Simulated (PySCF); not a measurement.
**trichlorogallium (GaCl₃): NMR shifts at several levels of theory**

Aim: compute the NMR shifts of trichlorogallium (GaCl₃) (`[Cl][Ga]([Cl])[Cl]`) at several levels, and see how far they spread and what each costs.

Computed with PySCF 2.14.0, with density-fitted response routines of our own, on a single molecule in the gas phase. Atoms count from 0, in the outputs and in this text.

### Step 1. The starting structure

4 atoms, charge 0, multiplicity 1; geometry from: GFN2-xTB. The atoms were then displaced at random by about 0.01 Å, so the start is not that level's minimum.

Bonds of the start (Å): Cl0–Ga1 2.09, Ga1–Cl2 2.07, Ga1–Cl3 2.08.

### Step 2. Optimising the geometry at PBE0-D3(BJ)/def2-SVP

Job settings and geometry (Å):

```
{"job": {"xc": "PBE0", "basis": "def2-SVP", "d3": "d3bj", "grid": 1, "shake": 0.01, "kind": "geom"}, "charge": 0, "multiplicity": 1}
Cl    -1.307780    -1.635650    -0.028500
Ga    -0.004010    -0.003920    -0.007670
Cl     2.041850    -0.347270    -0.001400
Cl    -0.692060     1.961460     0.004560
```

On the command line:

```console
$ OMP_NUM_THREADS=1 python probes_run.py task.json out
```

This one command runs all jobs of the session in turn.

Standard output:

```text
step   0  E = -3304.24098501  max force = 0.018955
step   1  E = -3304.24229978  max force = 0.009147
step   2  E = -3304.24270819  max force = 0.003341
step   3  E = -3304.24274821  max force = 0.000389
step   4  E = -3304.24274668  max force = 0.000434
step   5  E = -3304.24275104  max force = 0.000492
step   6  E = -3304.24275563  max force = 0.000186
optimisation converged
```

It took 35 s on 1 thread of Arm Neoverse N1, shared host; peak memory 0.36 GiB.

The steps of the relaxation:

```tsv
step	energy from step 0 (eV)	largest force component (eV/Å)
0	0.0000	0.9747
1	-0.0358	0.4704
2	-0.0469	0.1718
3	-0.0480	0.0200
4	-0.0479	0.0223
5	-0.0481	0.0253
6	-0.0482	0.0096
```

Close pairs (by a distance rule), those that changed most:

```tsv
bond	before (Å)	after (Å)	change (Å)
Ga1–Cl2	2.074	2.120	+0.046
Ga1–Cl3	2.082	2.119	+0.037
Cl0–Ga1	2.089	2.119	+0.030
```

The final coordinates are the input of the step that follows.

```tsv
at the end point	value
point group (found at 0.08 Å tolerance)	D3h
rotational constants (GHz, main isotopes)	2.169, 2.123, 1.073
dipole moment (D)	0.05
```

### Step 3. Nuclear shieldings: PBE0/pcSseg-2

Job settings and geometry (Å):

```
{"job": {"kind": "nmr", "xc": "PBE0", "basis": "pcSseg-2", "pop": false}, "charge": 0, "multiplicity": 1}
Cl    -1.739709    -1.578811    -0.077141
Ga    -0.304597    -0.020318    -0.075135
Cl     1.768024    -0.466169    -0.069951
Cl    -0.972942     1.990520    -0.074633
```

With the program's defaults for keys left out, this is: GIAO PBE0/pcSseg-2 NMR shielding, non-relativistic, gas phase.

Standard output:

```text
coarse grid: 26368 points
cycle   1  E = -3304.8946884537  dE = -2.061e-01  |g| = 1.232e+00  |ddm| = 1.897e+00
cycle   2  E = -3304.7013494630  dE =  1.933e-01  |g| = 1.844e+00  |ddm| = 1.268e+00
cycle   3  E = -3305.0240471151  dE = -3.227e-01  |g| = 8.685e-02  |ddm| = 8.189e-01
cycle   4  E = -3305.0249729706  dE = -9.259e-04  |g| = 3.610e-02  |ddm| = 8.154e-02
cycle   5  E = -3305.0252702246  dE = -2.973e-04  |g| = 5.828e-03  |ddm| = 3.247e-02
cycle   6  E = -3305.0252789234  dE = -8.699e-06  |g| = 2.216e-03  |ddm| = 6.722e-03
final grid: 48528 points
cycle   7  E = -3305.0252617678  dE =  1.489e-07  |g| = 2.489e-03  |ddm| = 3.827e-03
cycle   8  E = -3305.0252608597  dE =  9.081e-07  |g| = 3.453e-03  |ddm| = 4.261e-03
cycle   9  E = -3305.0252629879  dE = -2.128e-06  |g| = 6.328e-04  |ddm| = 2.339e-03
cycle  10  E = -3305.0252630175  dE = -2.958e-08  |g| = 4.830e-05  |ddm| = 2.287e-04
cycle  11  E = -3305.0252630180  dE = -4.911e-10  |g| = 1.328e-06  |ddm| = 3.644e-05
converged SCF energy = -3305.0252630180

GIAO shielding tensors (ppm)
atom      isotropic    diamagn.    paramagn.     s11        s22        s33       span
  0 Cl     850.376    1147.566    -297.190    701.211    829.537   1020.381    319.170
  1 Ga    1395.079    2640.217   -1245.138   1157.996   1509.357   1517.884    359.888
  2 Cl     852.992    1147.825    -294.833    701.791    833.864   1023.321    321.530
  3 Cl     850.318    1147.649    -297.330    701.046    829.410   1020.499    319.453
```

It took 26 s on 1 thread of Arm Neoverse N1, shared host; peak memory 0.89 GiB.

Shifts follow as δ = σ(reference) − σ, with reference shieldings (ppm) from runs at the same level and on the same kind of geometry: 71Ga GaH4- 1718, 35Cl HCl 941. The references are single molecules in the gas phase. Shifts against hydride references such as AlH4− lie on their own scale. Atoms listed in one row are averaged.

```tsv
atoms	environment	σ (ppm)	δ (ppm)
Cl0, Cl2, Cl3	chlorine bonded to Ga	851	90
Ga1	Ga bonded to 3 Cl	1395	323
```

### Step 4. NMR shieldings: mPW1PW91/pcSseg-2

Job settings and geometry (Å):

```
{"job": {"kind": "nmr", "xc": "mPW1PW91", "basis": "pcSseg-2", "pop": false}, "charge": 0, "multiplicity": 1}
Cl    -1.739709    -1.578811    -0.077141
Ga    -0.304597    -0.020318    -0.075135
Cl     1.768024    -0.466169    -0.069951
Cl    -0.972942     1.990520    -0.074633
```

Level: GIAO mPW1PW91/pcSseg-2 NMR shielding, non-relativistic, gas phase.

Standard output:

```text
coarse grid: 26368 points
cycle   1  E = -3305.8214957041  dE = -2.039e-01  |g| = 1.219e+00  |ddm| = 1.899e+00
cycle   2  E = -3305.6280213646  dE =  1.935e-01  |g| = 1.834e+00  |ddm| = 1.278e+00
cycle   3  E = -3305.9505557577  dE = -3.225e-01  |g| = 8.532e-02  |ddm| = 8.226e-01
cycle   4  E = -3305.9514606561  dE = -9.049e-04  |g| = 3.561e-02  |ddm| = 8.087e-02
cycle   5  E = -3305.9517470032  dE = -2.863e-04  |g| = 5.548e-03  |ddm| = 3.162e-02
cycle   6  E = -3305.9517547191  dE = -7.716e-06  |g| = 2.283e-03  |ddm| = 6.578e-03
final grid: 48528 points
cycle   7  E = -3305.9517265831  dE =  2.333e-07  |g| = 2.583e-03  |ddm| = 3.976e-03
cycle   8  E = -3305.9517255128  dE =  1.070e-06  |g| = 3.614e-03  |ddm| = 4.531e-03
cycle   9  E = -3305.9517279381  dE = -2.425e-06  |g| = 6.599e-04  |ddm| = 2.504e-03
cycle  10  E = -3305.9517279686  dE = -3.045e-08  |g| = 4.955e-05  |ddm| = 2.253e-04
cycle  11  E = -3305.9517279691  dE = -5.211e-10  |g| = 1.227e-06  |ddm| = 3.709e-05
converged SCF energy = -3305.9517279691

GIAO shielding tensors (ppm)
atom      isotropic    diamagn.    paramagn.     s11        s22        s33       span
  0 Cl     847.534    1147.786    -300.252    696.471    825.613   1020.518    324.048
  1 Ga    1390.795    2640.454   -1249.659   1154.217   1504.826   1513.341    359.123
  2 Cl     850.124    1148.046    -297.923    696.994    829.908   1023.469    326.475
  3 Cl     847.473    1147.869    -300.396    696.301    825.480   1020.638    324.337
```

It took 26 s on 1 thread of Arm Neoverse N1, shared host; peak memory 1 GiB.

In short: δ Cl0 89, Ga1 320 ppm (means over like atoms).

### Step 5. Shielding tensors: WP04/pcSseg-2

Job settings and geometry (Å):

```
{"job": {"kind": "nmr", "xc": "WP04", "basis": "pcSseg-2", "pop": false}, "charge": 0, "multiplicity": 1}
Cl    -1.739709    -1.578811    -0.077141
Ga    -0.304597    -0.020318    -0.075135
Cl     1.768024    -0.466169    -0.069951
Cl    -0.972942     1.990520    -0.074633
```

With the program's defaults for keys left out, this is: GIAO WP04/pcSseg-2 NMR shielding, non-relativistic, gas phase.

Standard output:

```text
coarse grid: 26368 points
cycle   1  E = -3328.7157001970  dE = -1.916e-01  |g| = 8.596e-01  |ddm| = 1.990e+00
cycle   2  E = -3328.5034049927  dE =  2.123e-01  |g| = 1.366e+00  |ddm| = 1.623e+00
cycle   3  E = -3328.8482314829  dE = -3.448e-01  |g| = 2.296e-01  |ddm| = 1.035e+00
cycle   4  E = -3328.8539217643  dE = -5.690e-03  |g| = 4.855e-02  |ddm| = 1.306e-01
cycle   5  E = -3328.8541180402  dE = -1.963e-04  |g| = 1.602e-02  |ddm| = 3.451e-02
cycle   6  E = -3328.8541826629  dE = -6.462e-05  |g| = 1.677e-03  |ddm| = 1.384e-02
cycle   7  E = -3328.8541829683  dE = -3.054e-07  |g| = 2.815e-04  |ddm| = 7.448e-04
final grid: 48528 points
cycle   8  E = -3328.8541577376  dE = -1.740e-07  |g| = 5.321e-04  |ddm| = 1.301e-03
cycle   9  E = -3328.8541576735  dE =  6.414e-08  |g| = 9.592e-04  |ddm| = 6.907e-04
cycle  10  E = -3328.8541577687  dE = -9.520e-08  |g| = 2.073e-05  |ddm| = 4.233e-04
cycle  11  E = -3328.8541577688  dE = -7.640e-11  |g| = 8.158e-06  |ddm| = 2.414e-05
converged SCF energy = -3328.8541577688

GIAO shielding tensors (ppm)
atom      isotropic    diamagn.    paramagn.     s11        s22        s33       span
  0 Cl     825.973    1151.871    -325.897    670.670    770.961   1036.289    365.619
  1 Ga    1427.479    2645.677   -1218.198   1199.384   1537.407   1545.647    346.263
  2 Cl     828.124    1152.145    -324.020    670.307    775.030   1039.036    368.729
  3 Cl     825.872    1151.957    -326.085    670.444    770.779   1036.393    365.949
```

Run time: 26 s. Hardware: 1 thread of Arm Neoverse N1, shared host; peak memory 0.87 GiB.

Key values: δ Cl0 74, Ga1 239 ppm (means over like atoms).

### Step 6. Shielding tensors: B97-2/pcSseg-2

Job settings and geometry (Å):

```
{"job": {"kind": "nmr", "xc": "B97-2", "basis": "pcSseg-2", "pop": false}, "charge": 0, "multiplicity": 1}
Cl    -1.739709    -1.578811    -0.077141
Ga    -0.304597    -0.020318    -0.075135
Cl     1.768024    -0.466169    -0.069951
Cl    -0.972942     1.990520    -0.074633
```

With the program's defaults for keys left out, this is: GIAO B97-2/pcSseg-2 NMR shielding, non-relativistic, gas phase.

Standard output:

```text
coarse grid: 26368 points
cycle   1  E = -3306.2136291226  dE = -2.121e-01  |g| = 1.087e+00  |ddm| = 1.901e+00
cycle   2  E = -3306.0288317221  dE =  1.848e-01  |g| = 1.680e+00  |ddm| = 1.278e+00
cycle   3  E = -3306.3290389480  dE = -3.002e-01  |g| = 9.153e-02  |ddm| = 8.232e-01
cycle   4  E = -3306.3301050018  dE = -1.066e-03  |g| = 3.617e-02  |ddm| = 8.539e-02
cycle   5  E = -3306.3303810544  dE = -2.761e-04  |g| = 4.411e-03  |ddm| = 3.060e-02
cycle   6  E = -3306.3303851209  dE = -4.067e-06  |g| = 2.538e-03  |ddm| = 5.975e-03
final grid: 48528 points
cycle   7  E = -3306.3303624658  dE =  9.864e-07  |g| = 3.275e-03  |ddm| = 4.835e-03
cycle   8  E = -3306.3303597293  dE =  2.737e-06  |g| = 5.031e-03  |ddm| = 6.355e-03
cycle   9  E = -3306.3303649679  dE = -5.239e-06  |g| = 8.048e-04  |ddm| = 3.575e-03
cycle  10  E = -3306.3303650118  dE = -4.394e-08  |g| = 4.094e-05  |ddm| = 2.649e-04
cycle  11  E = -3306.3303650122  dE = -3.256e-10  |g| = 1.479e-06  |ddm| = 3.141e-05
converged SCF energy = -3306.3303650122

GIAO shielding tensors (ppm)
atom      isotropic    diamagn.    paramagn.     s11        s22        s33       span
  0 Cl     851.912    1148.134    -296.221    705.501    825.444   1024.792    319.291
  1 Ga    1408.001    2641.126   -1233.125   1171.903   1521.806   1530.294    358.391
  2 Cl     854.422    1148.394    -293.971    705.931    829.674   1027.662    321.731
  3 Cl     851.851    1148.216    -296.365    705.332    825.316   1024.906    319.574
```

Wall time 26 s (1 thread of Arm Neoverse N1, shared host); peak memory 0.87 GiB.

Key values: δ Cl0 84, Ga1 305 ppm (means over like atoms).

### Step 7. Nuclear shieldings: BHandHLYP/pcSseg-2

Job settings and geometry (Å):

```
{"job": {"kind": "nmr", "xc": "BHandHLYP", "basis": "pcSseg-2", "pop": false}, "charge": 0, "multiplicity": 1}
Cl    -1.739709    -1.578811    -0.077141
Ga    -0.304597    -0.020318    -0.075135
Cl     1.768024    -0.466169    -0.069951
Cl    -0.972942     1.990520    -0.074633
```

Method: GIAO BHandHLYP/pcSseg-2 NMR shielding, non-relativistic, gas phase.

Standard output:

```text
coarse grid: 26368 points
cycle   1  E = -3305.5958004455  dE = -2.309e-01  |g| = 1.021e+00  |ddm| = 1.834e+00
cycle   2  E = -3305.5455731919  dE =  5.023e-02  |g| = 1.290e+00  |ddm| = 1.006e+00
cycle   3  E = -3305.7007712506  dE = -1.552e-01  |g| = 4.667e-02  |ddm| = 5.280e-01
cycle   4  E = -3305.7009013988  dE = -1.301e-04  |g| = 2.194e-02  |ddm| = 4.042e-02
cycle   5  E = -3305.7010088596  dE = -1.075e-04  |g| = 2.561e-03  |ddm| = 1.855e-02
cycle   6  E = -3305.7010108036  dE = -1.944e-06  |g| = 9.794e-04  |ddm| = 3.680e-03
final grid: 48528 points
cycle   7  E = -3305.7010022831  dE = -1.765e-07  |g| = 6.638e-04  |ddm| = 1.285e-03
cycle   8  E = -3305.7010023163  dE = -3.315e-08  |g| = 5.255e-04  |ddm| = 8.293e-04
cycle   9  E = -3305.7010023665  dE = -5.024e-08  |g| = 4.526e-05  |ddm| = 3.650e-04
cycle  10  E = -3305.7010023669  dE = -4.056e-10  |g| = 1.565e-05  |ddm| = 4.236e-05
converged SCF energy = -3305.7010023669

GIAO shielding tensors (ppm)
atom      isotropic    diamagn.    paramagn.     s11        s22        s33       span
  0 Cl     884.537    1147.953    -263.417    747.592    871.557   1034.461    286.869
  1 Ga    1443.729    2639.666   -1195.937   1218.023   1552.280   1560.882    342.859
  2 Cl     887.026    1148.204    -261.178    748.287    875.645   1037.144    288.857
  3 Cl     884.484    1148.034    -263.551    747.444    871.433   1034.574    287.130
```

Run time: 26 s. Hardware: 1 thread of Arm Neoverse N1, shared host; peak memory 0.87 GiB.

This run: δ Cl0 50, Ga1 302 ppm (means over like atoms).

(Part 1 of 2 ends here.)
